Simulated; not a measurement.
# A Ca vacancy in rocksalt CaSe, 63 atoms, charge −2

How high is the barrier for this jump? The start is relaxed, a band joins it to the far end, and PBEsol and HSE06 are the levels used.

Program: an electronic-structure code, PAW, plane waves. These are calculated values, not measurements.

**1. Starting point**

63 atoms (32 Se, 31 Ca); a = 11.737 Å, b = 11.737 Å, c = 11.737 Å, α = 90.00°, β = 90.00°, γ = 90.00°. All atoms were shaken off their sites by about 0.02 Å along each axis. Defect site 1: (0.500, 0.500, 0.500).

Plan of the steps: (2) PBEsol relaxation at the single k point (¼, ¼, ¼), on 1 × NVIDIA GB200 with 8 threads of Arm Neoverse-V2; (3) HSE06 single point at the single k point (¼, ¼, ¼), on 1 × NVIDIA GB200 with 8 threads of Arm Neoverse-V2; (4) PBEsol band at the single k point (¼, ¼, ¼), on 1 × NVIDIA GB200 with 8 threads of Arm Neoverse-V2; (5) HSE06 single point at the single k point (¼, ¼, ¼), on 1 × NVIDIA GB200 with 8 threads of Arm Neoverse-V2.

**2. Relaxing the atoms with PBEsol**

in.yaml reads:

```yaml
crystal:
  lattice:
    - [11.737076, 0.000000, 0.000000]
    - [0.000000, 11.737076, 0.000000]
    - [0.000000, 0.000000, 11.737076]
  atoms:
    - { symbol: Se, position: [0.251907, 0.997844, 0.998998] }
    - { symbol: Se, position: [0.249785, 0.997751, 0.501159] }
    - { symbol: Se, position: [0.252471, 0.500869, 0.999028] }
    - { symbol: Se, position: [0.246835, 0.500763, 0.499353] }
    - { symbol: Se, position: [0.753635, 0.002286, 0.998575] }
    - { symbol: Se, position: [0.748741, 0.000926, 0.497396] }
    - { symbol: Se, position: [0.749710, 0.501564, 0.002239] }
    - { symbol: Se, position: [0.747229, 0.501455, 0.500305] }
    - { symbol: Se, position: [0.997173, 0.251092, 0.004266] }
    - { symbol: Se, position: [0.001355, 0.248501, 0.502077] }
    - { symbol: Se, position: [0.995415, 0.751520, 0.998167] }
    - { symbol: Se, position: [0.999075, 0.750870, 0.501287] }
    - { symbol: Se, position: [0.496957, 0.250658, 0.001513] }
    - { symbol: Se, position: [0.500070, 0.250647, 0.498823] }
    - { symbol: Se, position: [0.498727, 0.749839, 0.999117] }
    - { symbol: Se, position: [0.499804, 0.750768, 0.501035] }
    - { symbol: Se, position: [0.004148, 0.997318, 0.249530] }
    - { symbol: Se, position: [0.000268, 0.000696, 0.752304] }
    - { symbol: Se, position: [0.000766, 0.502697, 0.252068] }
    - { symbol: Se, position: [0.001178, 0.499265, 0.752074] }
    - { symbol: Se, position: [0.501078, 0.998853, 0.247409] }
    - { symbol: Se, position: [0.502335, 0.999784, 0.748431] }
    - { symbol: Se, position: [0.501363, 0.498234, 0.251134] }
    - { symbol: Se, position: [0.502480, 0.498483, 0.750310] }
    - { symbol: Se, position: [0.249031, 0.248909, 0.251202] }
    - { symbol: Se, position: [0.251294, 0.249425, 0.748455] }
    - { symbol: Se, position: [0.248591, 0.748361, 0.249781] }
    - { symbol: Se, position: [0.252174, 0.749441, 0.747024] }
    - { symbol: Se, position: [0.751491, 0.248492, 0.248204] }
    - { symbol: Se, position: [0.748803, 0.250003, 0.752269] }
    - { symbol: Se, position: [0.749207, 0.750358, 0.250537] }
    - { symbol: Se, position: [0.750867, 0.750342, 0.749470] }
    - { symbol: Ca, position: [0.998711, 0.000451, 0.001460] }
    - { symbol: Ca, position: [0.999180, 0.002472, 0.498264] }
    - { symbol: Ca, position: [0.001400, 0.501616, 0.001683] }
    - { symbol: Ca, position: [0.001236, 0.503658, 0.501230] }
    - { symbol: Ca, position: [0.501143, 0.001330, 0.000554] }
    - { symbol: Ca, position: [0.502259, 0.998853, 0.497681] }
    - { symbol: Ca, position: [0.499920, 0.501627, 0.000392] }
    - { symbol: Ca, position: [0.250482, 0.247166, 0.000216] }
    - { symbol: Ca, position: [0.245181, 0.247985, 0.500181] }
    - { symbol: Ca, position: [0.250146, 0.748414, 0.002852] }
    - { symbol: Ca, position: [0.248341, 0.750654, 0.500692] }
    - { symbol: Ca, position: [0.749947, 0.253083, 0.000683] }
    - { symbol: Ca, position: [0.748425, 0.248829, 0.499607] }
    - { symbol: Ca, position: [0.750391, 0.745176, 0.000748] }
    - { symbol: Ca, position: [0.750229, 0.751562, 0.500114] }
    - { symbol: Ca, position: [0.250728, 0.999075, 0.247891] }
    - { symbol: Ca, position: [0.251283, 0.999943, 0.748566] }
    - { symbol: Ca, position: [0.246875, 0.504133, 0.250067] }
    - { symbol: Ca, position: [0.253307, 0.498330, 0.751672] }
    - { symbol: Ca, position: [0.748753, 0.998527, 0.246902] }
    - { symbol: Ca, position: [0.750880, 0.999836, 0.748776] }
    - { symbol: Ca, position: [0.749167, 0.497818, 0.251716] }
    - { symbol: Ca, position: [0.750308, 0.503390, 0.751642] }
    - { symbol: Ca, position: [0.999246, 0.252683, 0.248331] }
    - { symbol: Ca, position: [0.998084, 0.249161, 0.749609] }
    - { symbol: Ca, position: [0.998974, 0.750473, 0.250324] }
    - { symbol: Ca, position: [0.998999, 0.749611, 0.750962] }
    - { symbol: Ca, position: [0.500582, 0.247827, 0.251674] }
    - { symbol: Ca, position: [0.500972, 0.250038, 0.751159] }
    - { symbol: Ca, position: [0.498527, 0.750399, 0.250684] }
    - { symbol: Ca, position: [0.500359, 0.749022, 0.747683] }
  symmetry: { detect: false }
kpoints:
  mp_grid: { grid: [1, 1, 1], shift: [0.25, 0.25, 0.25] }
hamiltonian:
  xc: pbesol
total_charge: -2
scf:
  occupations: { method: fermi_dirac, width: 0.01 }
relax:
  f_tol: 0.03
  max_steps: 80
  escape_saddle: false
  adjacent_minimum: "off"
output:
  forces: true
  eigenvalues: true
  populations: true
  charged_corrections: { epsilon: 9 }
```

Started as:

```
dft run in.yaml --threads 8 --pin off --max-ram 118750MiB --runs-dir r --events-out ev --progress --plain --backend cuda --devices 0, --max-vram 170GiB
```

From the report of the run (the log itself wasn't saved):

| item | value |
| --- | --- |
| plane waves | 31463 |
| k points | 1 |
| bands | 495 |
| electrons | 824 |
| SCF iterations of the last step | 4 |
| free energy (eV) | -229290.9640 |
| E at zero smearing (eV) | -229290.9640 |
| Fermi energy (eV) | 8.185 |
| largest force (eV/Å) | 0.013 on atom 47 |
| monopole term (eV) | 0.774 |

Wall time 3.8 s (1 × NVIDIA GB200 with 8 threads of Arm Neoverse-V2, shared host); peak host memory 2 GiB.

Step by step:

| accepted step | energy change (eV) | largest force component (eV/Å) | SCF cycles |
| --- | --- | --- | --- |
| 1 | 0.000 | 0.632 | 6 |
| 2 | -0.188 | 0.481 | 6 |
| 3 | -0.589 | 0.011 | 6 |
| 4 | -0.589 | 0.011 | 4 |

Largest shifts, less the median shift:

| atom | shift (Å) | dx | dy | dz |
| --- | --- | --- | --- | --- |
| Ca41 | 0.134 | 0.111 | 0.076 | 0.003 |
| Ca50 | 0.116 | 0.091 | -0.048 | 0.055 |
| Se8 | 0.114 | 0.112 | -0.019 | -0.002 |
| Ca55 | 0.098 | -0.054 | -0.041 | -0.070 |
| Ca43 | 0.094 | 0.073 | -0.059 | -0.006 |
| Se23 | 0.090 | -0.013 | 0.022 | -0.087 |
| Ca47 | 0.088 | -0.052 | -0.071 | 0.001 |
| Ca60 | 0.086 | -0.003 | 0.078 | 0.036 |

Neighbours of the vacant site, before and after:

| atom | before (Å) | after (Å) | own shift (Å) |
| --- | --- | --- | --- |
| Se23 | 2.921 | 3.009 | 0.092 |
| Se14 | 2.927 | 3.010 | 0.085 |
| Se4 | 2.971 | 3.011 | 0.041 |
| Se8 | 2.902 | 3.011 | 0.111 |
| Se16 | 2.943 | 3.011 | 0.069 |
| Se24 | 2.938 | 3.013 | 0.083 |

At the single k point (¼, ¼, ¼) the filled levels end at 6.991 eV and the empty ones begin at 9.380 eV, a spacing of 2.39 eV.

**3. HSE06 on the final geometry**

in.yaml reads:

```yaml
crystal:
  lattice:
    - [11.737076, 0.000000, 0.000000]
    - [0.000000, 11.737076, 0.000000]
    - [0.000000, 0.000000, 11.737076]
  atoms:
    - { symbol: Se, position: [0.249225, 0.000102, 0.000192] }
    - { symbol: Se, position: [0.248061, 0.000053, 0.500186] }
    - { symbol: Se, position: [0.248017, 0.500077, 0.000167] }
    - { symbol: Se, position: [0.243504, 0.500052, 0.500169] }
    - { symbol: Se, position: [0.750562, 0.999895, 0.000196] }
    - { symbol: Se, position: [0.751867, 0.999983, 0.500197] }
    - { symbol: Se, position: [0.751851, 0.499934, 0.000046] }
    - { symbol: Se, position: [0.756549, 0.499953, 0.499992] }
    - { symbol: Se, position: [0.000104, 0.249325, 0.000079] }
    - { symbol: Se, position: [0.000022, 0.248102, 0.500078] }
    - { symbol: Se, position: [0.000040, 0.750675, 0.000085] }
    - { symbol: Se, position: [0.999995, 0.751881, 0.500079] }
    - { symbol: Se, position: [0.500096, 0.248080, 0.000157] }
    - { symbol: Se, position: [0.500013, 0.243553, 0.500191] }
    - { symbol: Se, position: [0.499993, 0.751880, 0.000077] }
    - { symbol: Se, position: [0.499943, 0.756579, 0.500025] }
    - { symbol: Se, position: [0.999898, 0.000039, 0.249410] }
    - { symbol: Se, position: [0.999914, 0.000020, 0.750768] }
    - { symbol: Se, position: [0.000004, 0.499982, 0.248140] }
    - { symbol: Se, position: [0.999933, 0.499979, 0.751933] }
    - { symbol: Se, position: [0.499928, 0.000104, 0.248364] }
    - { symbol: Se, position: [0.499916, 0.000020, 0.752108] }
    - { symbol: Se, position: [0.500011, 0.500148, 0.243619] }
    - { symbol: Se, position: [0.499843, 0.499974, 0.756666] }
    - { symbol: Se, position: [0.249347, 0.249394, 0.249509] }
    - { symbol: Se, position: [0.249179, 0.249253, 0.750994] }
    - { symbol: Se, position: [0.249234, 0.750849, 0.249361] }
    - { symbol: Se, position: [0.249143, 0.750739, 0.750850] }
    - { symbol: Se, position: [0.750802, 0.249306, 0.249409] }
    - { symbol: Se, position: [0.750684, 0.249248, 0.750833] }
    - { symbol: Se, position: [0.750716, 0.750772, 0.249360] }
    - { symbol: Se, position: [0.750633, 0.750686, 0.750793] }
    - { symbol: Ca, position: [0.999891, 0.999978, 0.000079] }
    - { symbol: Ca, position: [0.999974, 0.999998, 0.500087] }
    - { symbol: Ca, position: [0.999991, 0.499975, 0.000005] }
    - { symbol: Ca, position: [0.999962, 0.499953, 0.500056] }
    - { symbol: Ca, position: [0.499914, 0.999965, 0.000176] }
    - { symbol: Ca, position: [0.499924, 0.000094, 0.500187] }
    - { symbol: Ca, position: [0.499961, 0.499984, 0.000156] }
    - { symbol: Ca, position: [0.251295, 0.251254, 0.000253] }
    - { symbol: Ca, position: [0.254405, 0.254526, 0.500278] }
    - { symbol: Ca, position: [0.251234, 0.748924, 0.000026] }
    - { symbol: Ca, position: [0.254301, 0.745735, 0.500071] }
    - { symbol: Ca, position: [0.748943, 0.251122, 0.000124] }
    - { symbol: Ca, position: [0.745609, 0.254313, 0.500105] }
    - { symbol: Ca, position: [0.748818, 0.748737, 0.000033] }
    - { symbol: Ca, position: [0.745563, 0.745586, 0.500061] }
    - { symbol: Ca, position: [0.251097, 0.000172, 0.251363] }
    - { symbol: Ca, position: [0.251077, 0.000019, 0.749015] }
    - { symbol: Ca, position: [0.254382, 0.500161, 0.254602] }
    - { symbol: Ca, position: [0.254247, 0.499960, 0.745754] }
    - { symbol: Ca, position: [0.748739, 0.000053, 0.251335] }
    - { symbol: Ca, position: [0.748720, 0.999941, 0.749028] }
    - { symbol: Ca, position: [0.745651, 0.500004, 0.254383] }
    - { symbol: Ca, position: [0.745467, 0.499948, 0.745547] }
    - { symbol: Ca, position: [0.000113, 0.251195, 0.251252] }
    - { symbol: Ca, position: [0.999963, 0.251160, 0.748915] }
    - { symbol: Ca, position: [0.999968, 0.748852, 0.251249] }
    - { symbol: Ca, position: [0.999929, 0.748817, 0.748902] }
    - { symbol: Ca, position: [0.500077, 0.254568, 0.254614] }
    - { symbol: Ca, position: [0.499898, 0.254313, 0.745829] }
    - { symbol: Ca, position: [0.499955, 0.745676, 0.254461] }
    - { symbol: Ca, position: [0.499900, 0.745540, 0.745579] }
  symmetry: { detect: false }
kpoints:
  mp_grid: { grid: [1, 1, 1], shift: [0.25, 0.25, 0.25] }
hamiltonian:
  xc: hse06
total_charge: -2
scf:
  occupations: { method: fermi_dirac, width: 0.01 }
output:
  forces: true
  eigenvalues: true
  populations: true
  charged_corrections: { epsilon: 9 }
  eigenstates: { kpoints: [[0.25, 0.25, 0.25]], e_range: [-6.0, 6.0], localisation: true }
```

Started as:

```
dft run in.yaml --threads 8 --pin off --max-ram 118750MiB --runs-dir r --events-out ev --progress --plain --backend cuda --devices 0, --max-vram 170GiB
```

From the report of the run (the log itself wasn't saved):

| item | value |
| --- | --- |
| plane waves | 31463 |
| k points | 1 |
| bands | 495 |
| electrons | 824 |
| SCF iterations | 20 |
| outer exchange loops | 2 |
| free energy (eV) | -231522.6481 |
| E at zero smearing (eV) | -231522.6481 |
| Fermi energy (eV) | 8.261 |
| largest force (eV/Å) | 0.026 on atom 47 |
| monopole term (eV) | 0.774 |

It took 38 s on 1 × NVIDIA GB200 with 8 threads of Arm Neoverse-V2, shared host; peak host memory 5.1 GiB.

At the single k point (¼, ¼, ¼) the filled levels end at 6.542 eV and the empty ones begin at 9.982 eV, a spacing of 3.44 eV.

Frontier states and how far they spread:

| level (eV) | spin | filling | atoms sharing it | main element | its share | largest atom |
| --- | --- | --- | --- | --- | --- | --- |
| -0.36 | both | 2.00 | 27.6 | Se | 0.86 | – |
| -0.36 | both | 2.00 | 27.5 | Se | 0.86 | – |
| 0.00 | both | 2.00 | 12.5 | Se | 0.88 | Se4 (0.17) |
| 0.00 | both | 2.00 | 12.5 | Se | 0.88 | Se16 (0.14) |
| 3.44 | both | 0.00 | 55.0 | Ca | 0.62 | – |
| 3.44 | both | 0.00 | 55.0 | Ca | 0.62 | – |
| 3.45 | both | 0.00 | 55.2 | Ca | 0.62 | – |
| 3.86 | both | 0.00 | 56.1 | Ca | 0.64 | – |

The largest force by HSE06 is only 0.03 eV/Å (on Ca47), so the positions lie close to this level's own in this cell.

[end of part 1 of 2]
